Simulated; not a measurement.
# Hf2S4N: the cost of one run

Program: an electronic-structure code. Level of theory: DFT PBE+D3(BJ), scalar-relativistic, plane waves, PAW. These are calculated values, not measurements.

17 further runs of the same task are left out: 1 that didn't finish, 16 set aside as unsound or not needed.

## Step 1: The starting structure

It takes space group Cm (No. 8, monoclinic). Conventional cell: a = 12.535 Å, b = 7.237 Å, c = 20.911 Å, α = 90.00°, β = 90.00°, γ = 90.00°. Around Hf (site symmetry m) lie 6 S at 2.55 Å. Hf (site symmetry 1) has 6 S at 2.55 Å and 1 N at 2.70 Å as nearest neighbours. S (site symmetry m) has 2 N at 2.36 Å and 3 Hf at 2.55 Å as nearest neighbours. S (site symmetry 1) has 1 N at 1.68 Å as nearest neighbours. S (site symmetry m) is surrounded by 3 Hf at 2.55 Å. S (site symmetry 1) is surrounded by 3 Hf at 2.55 Å. Only part of the 10 independent sites is listed.

As a file:

```xyz
14
Lattice="7.2369 0.0000 0.0000 -3.6184 6.2673 0.0000 0.0000 0.0000 20.9111" Properties=species:S:1:pos:R:3 pbc="T T T"
Hf    0.0000    0.0000    5.4555
Hf   -1.8092    3.1337    5.4555
Hf    3.6184    0.0000    5.4555
Hf    1.8092    3.1337    5.4555
S     0.0000    2.0891    6.9111
S    -1.8092    5.2228    6.9111
S     3.6184    2.0891    6.9111
S     1.8092    5.2228    6.9111
S     1.8092    1.0446    4.0000
S     0.0000    4.1782    4.0000
S     5.4277    1.0446    4.0000
S     3.6184    4.1782    4.0000
N    -0.7655    4.1782    7.7111
N     0.7655    4.1782    7.7111
```

This is the geometry of the first run shown, built on a cell relaxed beforehand with the same method.

## Step 2: Plan of the line

Atoms count from 1 in the order of the input.

N2 lies flat over one site of a rigid substrate while its bond length and height are varied.

- distance N13-N14: 8 values from 1.000 to 3.000 Å
- height of the N2 axis above the plane of S5: 8 values from 0.80 to 3.60 Å

Nothing else is relaxed. Points are written as (first, second).

## Step 3: Point (1.531 Å, 0.80 Å)

The cell repeats along c, and a dipole correction in the vacuum removes the field between the copies.

input.yaml reads:

```yaml
crystal:
  lattice:
    - [7.2368771685, -1.0e-10, 0.0]
    - [-3.6184385842, 6.2673194721, 0.0]
    - [0.0, 0.0, 20.9110906671]
  atoms:
    - { symbol: Hf, position: [0.0, 0.0, 0.2608924336] }
    - { symbol: Hf, position: [0.0, 0.5, 0.2608924336] }
    - { symbol: Hf, position: [0.5, 0.0, 0.2608924336] }
    - { symbol: Hf, position: [0.5, 0.5, 0.2608924336] }
    - { symbol: S, position: [0.1666666667, 0.3333333333, 0.3304988141] }
    - { symbol: S, position: [0.1666666667, 0.8333333333, 0.3304988141] }
    - { symbol: S, position: [0.6666666667, 0.3333333333, 0.3304988141] }
    - { symbol: S, position: [0.6666666667, 0.8333333333, 0.3304988141] }
    - { symbol: S, position: [0.3333333333, 0.1666666667, 0.1912860531] }
    - { symbol: S, position: [0.3333333333, 0.6666666667, 0.1912860531] }
    - { symbol: S, position: [0.8333333333, 0.1666666667, 0.1912860531] }
    - { symbol: S, position: [0.8333333333, 0.6666666667, 0.1912860531] }
    - { symbol: "N", position: [0.227555664, 0.6666666667, 0.3687560247] }
    - { symbol: "N", position: [0.4391110026, 0.6666666667, 0.3687560247] }
basis:
  ecutwfc: 420
kpoints:
  mp_grid: { grid: [6, 6, 1] }
hamiltonian:
  xc: pbe
  pseudopotentials: { kind: paw, paw: { folder: soft_1 } }
  dispersion: d3bj
scf:
  occupations: { method: gaussian, width: 0.05 }
output:
  forces: true
  eigenvalues: true
efield:
  axis: 3
  dipole_correction: true
  ramp_width: 0.04
```

Launch:

```
$ dft run input.yaml --threads 2 --pin off --max-ram 6144MiB --backend cpu --events-out ev --progress --plain --runs-dir out
```

Q: Estimate wall time and peak memory on 2 threads of Arm Neoverse N1, shared host.

About 2 min, with a peak of 1.7 GiB.
